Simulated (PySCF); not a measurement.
**C2H5NSSi (SMILES C1=N[SiH2]SC1) at 5 levels**

Wanted: a comparison of 5 runs (HF/3-21G, HF/def2-SVP, B3LYP/6-31G*, MP2/def2-TZVP) of C2H5NSSi. 

Program for the calculation: PySCF 2.14.0.

## Step 1: The system as given

C2H5NSSi: 10 atoms, total charge 0, spin state singlet. As SMILES, `C1=N[SiH2]SC1`. The coordinates come from a GFN2-xTB relaxation. This is one conformer, not always the lowest.

Bond lengths: C1–N2 1.254 Å, N2–Si3 1.735 Å, Si3–S4 2.163 Å, C1–C5 1.493 Å, S4–C5 1.822 Å, C1–H6 1.087 Å, Si3–H7 1.451 Å, Si3–H8 1.451 Å, C5–H9 1.091 Å, C5–H10 1.092 Å. Some angles: C1–N2–Si3 117.0°, N2–C1–C5 123.9°, N2–Si3–S4 96.0°, Si3–S4–C5 92.5°, C1–C5–S4 110.6°, N2–C1–H6 119.8°, C5–C1–H6 116.3°, N2–Si3–H7 110.4°, N2–Si3–H8 110.6°, S4–Si3–H7 110.7°.

## Step 2: Energy and gradient at HF/3-21G (run 1)

input.py

```python
import pyscf.grad
from pyscf import gto

mol = gto.Mole()
mol.atom = '''
C       -0.526700       0.713540       0.748700
N       -0.387070      -0.460770       1.167190
Si       0.393870      -1.587740       0.103820
S        0.720930      -0.184940      -1.509970
C       -0.065680       1.179020      -0.592410
H       -1.008860       1.457460       1.378070
H        1.657260      -2.025150       0.668200
H       -0.529210      -2.631910      -0.301160
H        0.656010       1.990940      -0.486390
H       -0.910560       1.549540      -1.176050
'''
mol.verbose = 3
mol.max_memory = 1860
mol.basis = '3-21g'
mol.charge = 0
mol.build()

myscf = mol.RHF()
myscf.conv_tol = 1e-10
myscf.kernel()
if not myscf.converged:
    myscf = myscf.newton().run(myscf.mo_coeff, myscf.mo_occ)

e_final = myscf.e_tot
print('Final energy', e_final)
grad = myscf.Gradients().kernel()
dip = myscf.dip_moment()
pop, q = myscf.mulliken_pop()
```

On the command line:

```bash
OMP_NUM_THREADS=1 python input.py
```

Standard output:

```text
converged SCF energy = -815.31969852368
Final energy -815.3196985236805
[... 8 lines left out ...]
Dipole moment(X, Y, Z, Debye): -0.58037,  0.87479,  0.73838
[... 74 lines left out ...]
charge of    9H =      0.28458
```

It took 5.1 s on 1 thread of Intel Xeon at 2.50GHz (Skylake/Cascade Lake), shared host; peak memory 0.13 GiB.

## Step 3: Energy and gradient at HF/def2-SVP (run 2)

input.py

```python
# C1=N[SiH2]SC1
import pyscf.grad
from pyscf import gto, scf

system = gto.M(
    atom='''
C     -0.995319     1.348395     1.414838
N     -0.731456    -0.870729     2.205669
Si     0.744306    -3.000394     0.196191
S      1.362360    -0.349486    -2.853430
C     -0.124117     2.228025    -1.119493
H     -1.906469     2.754200     2.604175
H      3.131768    -3.826979     1.262715
H     -1.000062    -4.973589    -0.569110
H      1.239679     3.762331    -0.919144
H     -1.720709     2.928206    -2.222412
''',
    max_memory=1860,
    verbose=4,
    unit='bohr',
    basis='def2-svp',
)

mf = scf.RHF(system)
mf.conv_tol = 1e-10
mf.kernel()
if not mf.converged:
    mf = mf.newton().run(mf.mo_coeff, mf.mo_occ)

energy = mf.e_tot
print('E(%s) = %.9f' % ('HF', energy))
grad = mf.Gradients().kernel()
dip = mf.dip_moment()
pop, q = mf.mulliken_pop()
```

On the command line:

```bash
OMP_NUM_THREADS=1 python input.py
```

Standard output:

```text
PySCF version 2.14.0

[... 68 lines left out ...]
converged SCF energy = -819.264512799714
[... 12 lines left out ...]
Dipole moment(X, Y, Z, Debye): -0.45475,  1.24429,  0.22819
[... 114 lines left out ...]
charge of    9H =      0.09544
```

It took 28 s on 1 thread of Intel Xeon at 2.50GHz (Skylake/Cascade Lake), shared host; peak memory 0.23 GiB.

Runs 3 to 4 aren't shown in full; the table further down has their settings and results.

## Step 4: Energy and gradient at MP2/def2-TZVP (run 5)

run.py

```python
from pyscf import gto, mp

mol = gto.M(
    atom='''
C     -0.995319     1.348395     1.414838
N     -0.731456    -0.870729     2.205669
Si     0.744306    -3.000394     0.196191
S      1.362360    -0.349486    -2.853430
C     -0.124117     2.228025    -1.119493
H     -1.906469     2.754200     2.604175
H      3.131768    -3.826979     1.262715
H     -1.000062    -4.973589    -0.569110
H      1.239679     3.762331    -0.919144
H     -1.720709     2.928206    -2.222412
''',
    verbose=3,
    max_memory=1860,
    spin=0,
    unit='bohr',
    basis='def2-tzvp',
)

calc0 = mol.RHF()
calc0.conv_tol = 1e-10
calc0.kernel()
if not calc0.converged:
    calc0 = calc0.newton().run(calc0.mo_coeff, calc0.mo_occ)

pt = mp.MP2(calc0, frozen=13).run()
e_tot = pt.e_tot
print('E = %.10f Eh' % e_tot)
grad = pt.nuc_grad_method().kernel()
dip = calc0.dip_moment()
pop, q = calc0.mulliken_pop()
```

On the command line:

```bash
OMP_NUM_THREADS=1 python run.py
```

Standard output:

```text
converged SCF energy = -819.662485542851
[... 11 lines left out ...]
Dipole moment(X, Y, Z, Debye): -0.45958,  1.34465,  0.17817
[... 208 lines left out ...]
charge of    9H =      0.12219
```

Run time: 11 min. Hardware: 1 thread of Intel Xeon at 2.50GHz (Skylake/Cascade Lake), shared host; peak memory 3.1 GiB.

## Step 5: Overview of the runs

| run | level | integration grid | Cartesian functions | energy (Eh) | dipole moment (D) of the reference | HOMO energy (eV) | LUMO energy (eV) | wall time |
| --- | --- | --- | --- | --- | --- | --- | --- | --- |
| 1 | HF/3-21G | – | no | -815.319699 | 1.28 | -9.76 | 3.61 | 5.1 s |
| 2 | HF/def2-SVP | – | no | -819.264513 | 1.34 | -9.65 | 3.64 | 28 s |
| 3 | B3LYP/6-31G* (spherical functions) | 5 | no | -821.668065 | 1.27 | -6.48 | -0.70 | 87 s |
| 4 | B3LYP/6-31G* (Cartesian functions) | 5 | yes | -821.675345 | 1.27 | -6.48 | -0.70 | 78 s |
| 5 | MP2/def2-TZVP | – | no | -820.453215 | 1.43 | -9.67 | 3.01 | 11 min |

## Step 6: Summary of results

```
                                           quantity          value
                                run 5: total energy  -820.45322 Eh
        run 5: dipole moment (Hartree–Fock density)         1.43 D
         run 5: HOMO energy (Hartree–Fock orbitals)       -9.67 eV
         run 5: LUMO energy (Hartree–Fock orbitals)        3.01 eV
       run 5: HOMO–LUMO gap (Hartree–Fock orbitals)       12.69 eV
run 5: correlation energy (13 core orbitals frozen)     -790.7 mEh
                    run 5: largest force on an atom     1.499 eV/Å
```

Over runs 1, 2, 3, 4 the dipole moment (its size) runs from 1.27 D (B3LYP/6-31G*) to 1.34 D (HF/def2-SVP). The two ends differ in method and basis. Over runs 1, 2, 3, 4 the HOMO–LUMO gap runs from 5.78 eV (B3LYP/6-31G*) to 13.37 eV (HF/3-21G). All runs together took 14 min, the longest 11 min.
